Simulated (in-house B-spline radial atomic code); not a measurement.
# Ds³⁺: binding energies from hole states

How much more does a second hole in Ds³⁺ cost because of the first?

The numbers are computed with in-house B-spline radial atomic code version 1 (Dirac-Hartree-Fock, average of configuration, Fermi nucleus, basis-set limit), except any that are marked as measured or tabulated.

## (1) What is computed

| Item | Value |
| --- | --- |
| element | darmstadtium (Z = 110) |
| charge | +3 |
| electrons | 107 |
| configuration | [Rn] 5f14 6d5 7s2 |
| Hamiltonian | Dirac-Coulomb |
| nucleus | Fermi, rms radius 6.052 fm |

Outer shells as boxes (Hund's rule):

[Rn] 5f14 6d5 7s2
```
[Rn] core
5f [↑↓][↑↓][↑↓][↑↓][↑↓][↑↓][↑↓]
6d [↑ ][↑ ][↑ ][↑ ][↑ ]
7s [↑↓]
```

The boxes draw the filling by Hund's rule, which heavy ions in jj coupling don't follow; these runs average over all states of the configuration.

The configuration is taken from the isoelectronic series, and need not be the lowest at this charge.

Settings of the run:

```ini
Z = 110
electrons = 107.0
configuration = [Rn] 5f14 6d5 7s2
hamiltonian = dirac
method = hf
spin_polarised = False
nucleus = fermi
rms_radius = 6.0522139476378785
mass_number = 282
atomic_mass = 282.166174
speed_of_light = 137.035999084
```

The reference is known from an earlier run: -45034.101728 hartree in all. Up to eight levels, counted from the top:

```
orbital  occupation  energy (eV)  <r> (bohr)
  6s1/2           2      -173.59      0.9820
  6p1/2           2      -133.02       1.051
  5f5/2           6      -110.51      0.7398
  5f7/2           8      -104.92      0.7574
  6p3/2           4      -92.780       1.275
  6d3/2           2      -46.582       1.607
  6d5/2           3      -43.713       1.696
  7s1/2           2      -39.754       2.264
```

Single holes known from earlier runs (ΔSCF): 2s 37082.9 eV, 4s 2889.12 eV, 4p1/2 2646.12 eV, 4d5/2 1484.07 eV, 4f7/2 957.23 eV, 5p3/2 479.96 eV, 5f5/2 104.87 eV, 6s 170.62 eV, 6p1/2 130.31 eV, 6d 43.933 eV.

## (2) The 2s and 4p1/2 holes

In configurations, a minus sign after the shell means j = l − 1/2 and a plus sign j = l + 1/2; the count of electrons follows.

Settings: those of step 1 with these lines changed.

```diff
@@ -1,4 +1,4 @@
 Z = 110
-electrons = 107.0
-configuration = [Rn] 5f14 6d5 7s2
+electrons = 105.0
+configuration = 1s2 2s1 2p6 3s2 3p6 3d10 4s2 4p-1 4p+4 4d10 4f14 5s2 5p6 5d10 5f14 6s2 6p6 6d5 7s2
 hamiltonian = dirac
```

The program writes no log. Results of the run, from its result record (rounded, main fields):

```text
status: converged
scf [iteration, energy, orbital gradient]:
  - [1, -43555.978384, 3.52]
  - [2, -43565.7487171, 0.506]
  - [3, -43570.8251985, 0.109]
  - [4, -43570.9881009, 0.0548]
  - [5, -43570.9998037, 0.00765]
  - [6, -43571.0010294, 0.00395]
  - [7, -43571.0013014, 0.000315]
  - [8, -43571.0013025, 7.75e-05]
  - [9, -43571.0013026, 5.2e-06]
  - [10, -43571.0013026, 4.96e-07]
energy [hartree]: {"total": -43571.0013026, "kinetic": 60100.6286768, "nuclear": -118492.626787, "coulomb": 15425.067334, "exact_exchange": -604.070526786}
breit [hartree]: {"gaunt": 77.00302, "retardation": -7.838652, "frequency_dependence": -2.463129}
qed [hartree]: {"self_energy": 73.38017, "uehling": -25.17819, "wichmann_kroll": 1.58356}
recoil [hartree]: 0.04156003
total_with_corrections [hartree]: -43454.4729597
orbitals [hartree, bohr; first row names the columns]:
  - ["name", "occ", "eps", "<r>"]
  - ["1s1/2", 2.0, -6763.1219, 0.010167]
  - ["2s1/2", 1.0, -1385.1844, 0.041676]
  - ["2p1/2", 2.0, -1346.6344, 0.032445]
  - ["2p3/2", 4.0, -983.37799, 0.045378]
  - ["3s1/2", 2.0, -377.61819, 0.10951]
  - ["3p1/2", 2.0, -360.22495, 0.10145]
  - ["3p3/2", 4.0, -271.50981, 0.12421]
  - ["3d3/2", 4.0, -244.11311, 0.1058]
  - ["3d5/2", 6.0, -228.4423, 0.11216]
  - ["4s1/2", 2.0, -111.61868, 0.2345]
  - ["4p1/2", 1.0, -103.40292, 0.23051]
  - ["4p3/2", 4.0, -77.574807, 0.27054]
  - ["4d3/2", 4.0, -63.677778, 0.26165]
  - ["4d5/2", 6.0, -59.627829, 0.2725]
  - ["4f5/2", 6.0, -41.33656, 0.25121]
  - ["4f7/2", 8.0, -40.160816, 0.25634]
  - ["5s1/2", 2.0, -31.548031, 0.46558]
  - ["5p1/2", 2.0, -27.535261, 0.47294]
  - ["5p3/2", 4.0, -20.294627, 0.55201]
  - ["5d3/2", 4.0, -14.318171, 0.58332]
  - ["5d5/2", 6.0, -13.235354, 0.60738]
  - ["5f5/2", 6.0, -5.9694127, 0.69631]
  - ["5f7/2", 8.0, -5.7354811, 0.71159]
  - ["6s1/2", 2.0, -7.9501753, 0.94951]
  - ["6p1/2", 2.0, -6.3955409, 1.0084]
  - ["6p3/2", 4.0, -4.7584729, 1.2062]
  - ["6d3/2", 2.0, -2.8914351, 1.4455]
  - ["6d5/2", 3.0, -2.7481887, 1.5152]
  - ["7s1/2", 2.0, -2.3786686, 2.0334]
sum_r [bohr^k]: {"-1": 1077.889, "1": 50.52239, "2": 49.49321}
energy_minus_base [hartree]: 1463.10043
energy_minus_base_with_corrections [hartree]: 1454.53044
```

Run time: 2 s. Hardware: 1 thread, shared host.

energy_minus_base is the energy less that of the reference run.

## (3) The 4s and 6d holes

Settings of the run:

```ini
Z = 110
electrons = 105.0
configuration = 1s2 2s2 2p6 3s2 3p6 3d10 4s1 4p6 4d10 4f14 5s2 5p6 5d10 5f14 6s2 6p6 6d4 7s2
hamiltonian = dirac
method = hf
spin_polarised = False
nucleus = fermi
rms_radius = 6.0522139476378785
mass_number = 282
atomic_mass = 282.166174
speed_of_light = 137.035999084
```

Result record:

```text
status: converged
scf [iteration, energy, orbital gradient]:
  - [1, -44912.253496, 3.68]
  - [2, -44923.7175072, 0.32]
  - [3, -44925.6359437, 0.118]
  - [4, -44925.7440745, 0.0522]
  - [5, -44925.757467, 0.0109]
  - [6, -44925.7585087, 0.00205]
  - [7, -44925.7585688, 0.000884]
  - [8, -44925.7585784, 7.4e-05]
  - [9, -44925.7585785, 3.21e-06]
  - [10, -44925.7585785, 3.1e-07]
energy [hartree]: {"total": -44925.7585785, "kinetic": 62719.2175631, "nuclear": -122800.137484, "coulomb": 15795.8052129, "exact_exchange": -640.643869925}
breit [hartree]: {"gaunt": 82.27331, "retardation": -8.369094, "frequency_dependence": -2.360401}
qed [hartree]: {"self_energy": 78.3015, "uehling": -26.95216, "wichmann_kroll": 1.686535}
recoil [hartree]: 0.04315393
total_with_corrections [hartree]: -44801.1357333
orbitals [hartree, bohr; first row names the columns]:
  - ["name", "occ", "eps", "<r>"]
  - ["1s1/2", 2.0, -6738.952, 0.010168]
  - ["2s1/2", 2.0, -1368.9247, 0.041706]
  - ["2p1/2", 2.0, -1330.2854, 0.032582]
  - ["2p3/2", 4.0, -970.33361, 0.045572]
  - ["3s1/2", 2.0, -371.62575, 0.11027]
  - ["3p1/2", 2.0, -353.37734, 0.10214]
  - ["3p3/2", 4.0, -266.04689, 0.12516]
  - ["3d3/2", 4.0, -237.86876, 0.10694]
  - ["3d5/2", 6.0, -222.67305, 0.11328]
  - ["4s1/2", 1.0, -109.71341, 0.23695]
  - ["4p1/2", 2.0, -100.40316, 0.23205]
  - ["4p3/2", 4.0, -75.371097, 0.27346]
  - ["4d3/2", 4.0, -61.775065, 0.26487]
  - ["4d5/2", 6.0, -57.610319, 0.27609]
  - ["4f5/2", 6.0, -39.64566, 0.25517]
  - ["4f7/2", 8.0, -38.43736, 0.26036]
  - ["5s1/2", 2.0, -30.639857, 0.47018]
  - ["5p1/2", 2.0, -26.682891, 0.47925]
  - ["5p3/2", 4.0, -19.589006, 0.55968]
  - ["5d3/2", 4.0, -13.688282, 0.59391]
  - ["5d5/2", 6.0, -12.637674, 0.6187]
  - ["5f5/2", 6.0, -5.5583808, 0.71646]
  - ["5f7/2", 8.0, -5.3393205, 0.73257]
  - ["6s1/2", 2.0, -7.6821916, 0.96402]
  - ["6p1/2", 2.0, -6.1535069, 1.0259]
  - ["6p3/2", 4.0, -4.5733188, 1.2309]
  - ["6d3/2", 1.6, -2.7842859, 1.487]
  - ["6d5/2", 2.4, -2.6531297, 1.5581]
  - ["7s1/2", 2.0, -2.3299405, 2.07]
sum_r [bohr^k]: {"-1": 1117.101, "1": 50.05557, "2": 49.09159}
energy_minus_base [hartree]: 108.343149
energy_minus_base_with_corrections [hartree]: 107.867662
```

Wall time 2 s (1 thread, shared host).

Radial density 4πr²n(r) and radial functions P(r) = rR(r):

```
r (bohr)      4πr²n    4s1/2    6d5/2
 0.00138      89.22   0.5974   0.0000
 0.00217      130.1   0.6863   0.0001
 0.00340      171.1   0.7147   0.0005
 0.00534      194.8   0.6106   0.0016
 0.00839      185.5   0.2843   0.0054
  0.0132      164.6  -0.2944   0.0168
  0.0207      188.0  -0.8985   0.0472
  0.0324      221.4  -0.9070   0.1127
  0.0509      186.4   0.2429   0.2079
  0.0799      215.5   1.4640   0.2276
   0.125      183.1   0.2322  -0.0070
   0.197      167.5  -2.2305  -0.3203
   0.309      107.4  -1.7488  -0.0229
   0.485      72.67  -0.3198   0.4861
   0.761      45.04  -0.0114  -0.0647
    1.19      16.90   0.0013  -0.8762
    1.87      4.862  -0.0003  -0.7419
    2.94     0.5880  -0.0003  -0.2067
    4.62   0.006078   0.0000  -0.0138
    7.24  1.033e-06   0.0000  -0.0001
```

On the record's full grid the radial density has clear maxima near r = 0.0053, 0.032, 0.10, 0.20 bohr.

X-ray form factor of the spherical density:

```
sinθ/λ (1/Å)  f (electrons)
           0        105.000
         0.1        101.594
         0.2         93.401
         0.3         83.940
         0.4         75.146
         0.6         60.884
         0.8         50.593
           1         43.266
         1.4         33.693
         1.8         27.068
         2.5         18.699
           4         11.680
           6          7.147
```

## (4) The 4f7/2 and 6p1/2 holes

Settings of the run:

```ini
Z = 110
electrons = 105.0
configuration = 1s2 2s2 2p6 3s2 3p6 3d10 4s2 4p6 4d10 4f-6 4f+7 5s2 5p6 5d10 5f14 6s2 6p-1 6p+4 6d5 7s2
hamiltonian = dirac
method = hf
spin_polarised = False
nucleus = fermi
rms_radius = 6.0522139476378785
mass_number = 282
atomic_mass = 282.166174
speed_of_light = 137.035999084
```

Result record:

```text
status: converged
scf [iteration, energy, orbital gradient]:
  - [1, -44978.455793, 3.73]
  - [2, -44991.0342, 0.327]
  - [3, -44993.2578443, 0.116]
  - [4, -44993.3849768, 0.0509]
  - [5, -44993.4004992, 0.01]
  - [6, -44993.4017179, 0.00226]
  - [7, -44993.4017954, 0.000679]
  - [8, -44993.4018044, 6.73e-05]
  - [9, -44993.4018045, 3.47e-06]
  - [10, -44993.4018045, 3.59e-07]
energy [hartree]: {"total": -44993.4018045, "kinetic": 62883.919798, "nuclear": -123028.874828, "coulomb": 15794.9746991, "exact_exchange": -643.421473475}
breit [hartree]: {"gaunt": 82.5442, "retardation": -8.404655, "frequency_dependence": -2.35599}
qed [hartree]: {"self_energy": 78.65157, "uehling": -27.08274, "wichmann_kroll": 1.693873}
recoil [hartree]: 0.04334873
total_with_corrections [hartree]: -44868.3122054
orbitals [hartree, bohr; first row names the columns]:
  - ["name", "occ", "eps", "<r>"]
  - ["1s1/2", 2.0, -6737.905, 0.010168]
  - ["2s1/2", 2.0, -1368.4748, 0.041709]
  - ["2p1/2", 2.0, -1329.621, 0.032589]
  - ["2p3/2", 4.0, -969.85057, 0.045583]
  - ["3s1/2", 2.0, -371.68225, 0.11022]
  - ["3p1/2", 2.0, -353.28421, 0.10218]
  - ["3p3/2", 4.0, -266.00262, 0.12522]
  - ["3d3/2", 4.0, -237.79288, 0.107]
  - ["3d5/2", 6.0, -222.54124, 0.11331]
  - ["4s1/2", 2.0, -109.67131, 0.23632]
  - ["4p1/2", 2.0, -100.79141, 0.23213]
  - ["4p3/2", 4.0, -75.697986, 0.27331]
  - ["4d3/2", 4.0, -61.966476, 0.26492]
  - ["4d5/2", 6.0, -57.695033, 0.27622]
  - ["4f5/2", 6.0, -39.794723, 0.25531]
  - ["4f7/2", 7.0, -38.5415, 0.26233]
  - ["5s1/2", 2.0, -30.854632, 0.47053]
  - ["5p1/2", 2.0, -26.836367, 0.47992]
  - ["5p3/2", 4.0, -19.771143, 0.55933]
  - ["5d3/2", 4.0, -13.846755, 0.59267]
  - ["5d5/2", 6.0, -12.801164, 0.61822]
  - ["5f5/2", 6.0, -5.7071277, 0.71307]
  - ["5f7/2", 8.0, -5.4879657, 0.72926]
  - ["6s1/2", 2.0, -7.7478498, 0.96073]
  - ["6p1/2", 1.0, -6.3112639, 1.021]
  - ["6p3/2", 4.0, -4.6701158, 1.224]
  - ["6d3/2", 2.0, -2.8096549, 1.4802]
  - ["6d5/2", 3.0, -2.7107377, 1.5388]
  - ["7s1/2", 2.0, -2.3621173, 2.0488]
sum_r [bohr^k]: {"-1": 1119.184, "1": 50.34356, "2": 49.9076}
energy_minus_base [hartree]: 40.6999232
energy_minus_base_with_corrections [hartree]: 40.6911903
```

Wall time 2 s (1 thread, shared host).

## (5) The 5p3/2 and 5f5/2 holes

Settings of the run:

```ini
Z = 110
electrons = 105.0
configuration = 1s2 2s2 2p6 3s2 3p6 3d10 4s2 4p6 4d10 4f14 5s2 5p-2 5p+3 5d10 5f-5 5f+8 6s2 6p6 6d5 7s2
hamiltonian = dirac
method = hf
spin_polarised = False
nucleus = fermi
rms_radius = 6.0522139476378785
mass_number = 282
atomic_mass = 282.166174
speed_of_light = 137.035999084
```

Result record:

```text
status: converged
scf [iteration, energy, orbital gradient]:
  - [1, -44996.2098684, 3.72]
  - [2, -45009.6978619, 0.353]
  - [3, -45011.5792155, 0.121]
  - [4, -45011.7167206, 0.0517]
  - [5, -45011.7342153, 0.0113]
  - [6, -45011.7356713, 0.00213]
  - [7, -45011.735734, 0.000756]
  - [8, -45011.7357442, 7.8e-05]
  - [9, -45011.7357443, 4.27e-06]
  - [10, -45011.7357443, 3.69e-07]
energy [hartree]: {"total": -45011.7357443, "kinetic": 62900.570293, "nuclear": -123104.057487, "coulomb": 15836.3835126, "exact_exchange": -644.63206314}
breit [hartree]: {"gaunt": 82.51941, "retardation": -8.396298, "frequency_dependence": -2.344891}
qed [hartree]: {"self_energy": 78.6371, "uehling": -27.08358, "wichmann_kroll": 1.693936}
recoil [hartree]: 0.04331128
total_with_corrections [hartree]: -44886.666752
orbitals [hartree, bohr; first row names the columns]:
  - ["name", "occ", "eps", "<r>"]
  - ["1s1/2", 2.0, -6737.2113, 0.010168]
  - ["2s1/2", 2.0, -1367.6799, 0.041707]
  - ["2p1/2", 2.0, -1328.8721, 0.032586]
  - ["2p3/2", 4.0, -969.03571, 0.04558]
  - ["3s1/2", 2.0, -370.7684, 0.11023]
  - ["3p1/2", 2.0, -352.36849, 0.10218]
  - ["3p3/2", 4.0, -265.11903, 0.12526]
  - ["3d3/2", 4.0, -236.85387, 0.10701]
  - ["3d5/2", 6.0, -221.6961, 0.11336]
  - ["4s1/2", 2.0, -109.03411, 0.23678]
  - ["4p1/2", 2.0, -100.13663, 0.23258]
  - ["4p3/2", 4.0, -75.206423, 0.27433]
  - ["4d3/2", 4.0, -61.413759, 0.26587]
  - ["4d5/2", 6.0, -57.285626, 0.27718]
  - ["4f5/2", 6.0, -39.153613, 0.25713]
  - ["4f7/2", 8.0, -37.982058, 0.26207]
  - ["5s1/2", 2.0, -30.667425, 0.47174]
  - ["5p1/2", 2.0, -26.735501, 0.4809]
  - ["5p3/2", 3.0, -19.773119, 0.56388]
  - ["5d3/2", 4.0, -13.790215, 0.5958]
  - ["5d5/2", 6.0, -12.764158, 0.62107]
  - ["5f5/2", 5.0, -5.7497768, 0.71644]
  - ["5f7/2", 8.0, -5.5319932, 0.73261]
  - ["6s1/2", 2.0, -7.8630203, 0.95995]
  - ["6p1/2", 2.0, -6.3164882, 1.0207]
  - ["6p3/2", 4.0, -4.7050974, 1.2177]
  - ["6d3/2", 2.0, -2.8565728, 1.4651]
  - ["6d5/2", 3.0, -2.7192946, 1.5339]
  - ["7s1/2", 2.0, -2.3661515, 2.0454]
sum_r [bohr^k]: {"-1": 1119.868, "1": 50.39169, "2": 50.11081}
energy_minus_base [hartree]: 22.3659833
energy_minus_base_with_corrections [hartree]: 22.3366437
```

Wall time 2 s (1 thread, shared host).

## (6) The 4d5/2 and 6s holes

Settings of the run:

```ini
Z = 110
electrons = 105.0
configuration = 1s2 2s2 2p6 3s2 3p6 3d10 4s2 4p6 4d-4 4d+5 4f14 5s2 5p6 5d10 5f14 6s1 6p6 6d5 7s2
hamiltonian = dirac
method = hf
spin_polarised = False
nucleus = fermi
rms_radius = 6.0522139476378785
mass_number = 282
atomic_mass = 282.166174
speed_of_light = 137.035999084
```

Result record:

```text
status: converged
scf [iteration, energy, orbital gradient]:
  - [1, -44957.418553, 3.71]
  - [2, -44970.1450118, 0.358]
  - [3, -44972.3775324, 0.138]
  - [4, -44972.5090357, 0.0604]
  - [5, -44972.524918, 0.0115]
  - [6, -44972.5261997, 0.00257]
  - [7, -44972.5262791, 0.000753]
  - [8, -44972.5262875, 6.01e-05]
  - [9, -44972.5262875, 3.12e-06]
  - [10, -44972.5262875, 3.99e-07]
energy [hartree]: {"total": -44972.5262875, "kinetic": 62859.5508978, "nuclear": -122982.314034, "coulomb": 15792.3890905, "exact_exchange": -642.152241453}
breit [hartree]: {"gaunt": 82.45738, "retardation": -8.38799, "frequency_dependence": -2.352915}
qed [hartree]: {"self_energy": 78.6258, "uehling": -27.07652, "wichmann_kroll": 1.693576}
recoil [hartree]: 0.04333871
total_with_corrections [hartree]: -44847.5236133
orbitals [hartree, bohr; first row names the columns]:
  - ["name", "occ", "eps", "<r>"]
  - ["1s1/2", 2.0, -6738.2902, 0.010168]
  - ["2s1/2", 2.0, -1368.7615, 0.041705]
  - ["2p1/2", 2.0, -1329.9817, 0.032586]
  - ["2p3/2", 4.0, -970.09471, 0.045575]
  - ["3s1/2", 2.0, -371.64156, 0.1102]
  - ["3p1/2", 2.0, -353.27744, 0.10215]
  - ["3p3/2", 4.0, -265.96267, 0.1252]
  - ["3d3/2", 4.0, -237.77915, 0.10696]
  - ["3d5/2", 6.0, -222.52459, 0.11341]
  - ["4s1/2", 2.0, -109.55483, 0.2364]
  - ["4p1/2", 2.0, -100.7321, 0.23217]
  - ["4p3/2", 4.0, -75.554427, 0.27345]
  - ["4d3/2", 4.0, -61.935165, 0.26506]
  - ["4d5/2", 5.0, -57.754403, 0.27747]
  - ["4f5/2", 6.0, -39.720336, 0.25562]
  - ["4f7/2", 8.0, -38.412866, 0.26077]
  - ["5s1/2", 2.0, -30.855999, 0.47122]
  - ["5p1/2", 2.0, -26.879332, 0.47936]
  - ["5p3/2", 4.0, -19.785115, 0.55904]
  - ["5d3/2", 4.0, -13.884052, 0.59315]
  - ["5d5/2", 6.0, -12.812533, 0.61687]
  - ["5f5/2", 6.0, -5.7366277, 0.71365]
  - ["5f7/2", 8.0, -5.5113834, 0.72958]
  - ["6s1/2", 1.0, -7.8685287, 0.96747]
  - ["6p1/2", 2.0, -6.2243205, 1.0234]
  - ["6p3/2", 4.0, -4.6420567, 1.2271]
  - ["6d3/2", 2.0, -2.8495843, 1.4686]
  - ["6d5/2", 3.0, -2.7092749, 1.5397]
  - ["7s1/2", 2.0, -2.3578995, 2.0449]
sum_r [bohr^k]: {"-1": 1118.761, "1": 50.38177, "2": 50.01024}
energy_minus_base [hartree]: 61.5754401
energy_minus_base_with_corrections [hartree]: 61.4797824
```

It took 2 s on 1 thread, shared host.

## (7) What the holes cost

| two holes | ΔSCF (eV) | less the two single holes (eV) |
| --- | --- | --- |
| 2s and 4p1/2 | 39813.0 | 83.94 |
| 4s and 6d | 2948.17 | 15.12 |
| 4f7/2 and 6p1/2 | 1107.50 | 19.96 |
| 5p3/2 and 5f5/2 | 608.61 | 23.78 |
| 4d5/2 and 6s | 1675.55 | 20.87 |

**Reading.** Two holes cost more than the sum of each, because the second electron leaves a more charged ion. The excess runs from 15.1 eV (4s and 6d) to 83.9 eV (2s and 4p1/2); it tends to be largest where both holes are compact. Two partly filled shells share a symmetry and can mix in the average, which may lower the energy, in these hole states: 4d5/2 and 6s; 4d5/2. Values are for the free ion, measured from the vacuum level.
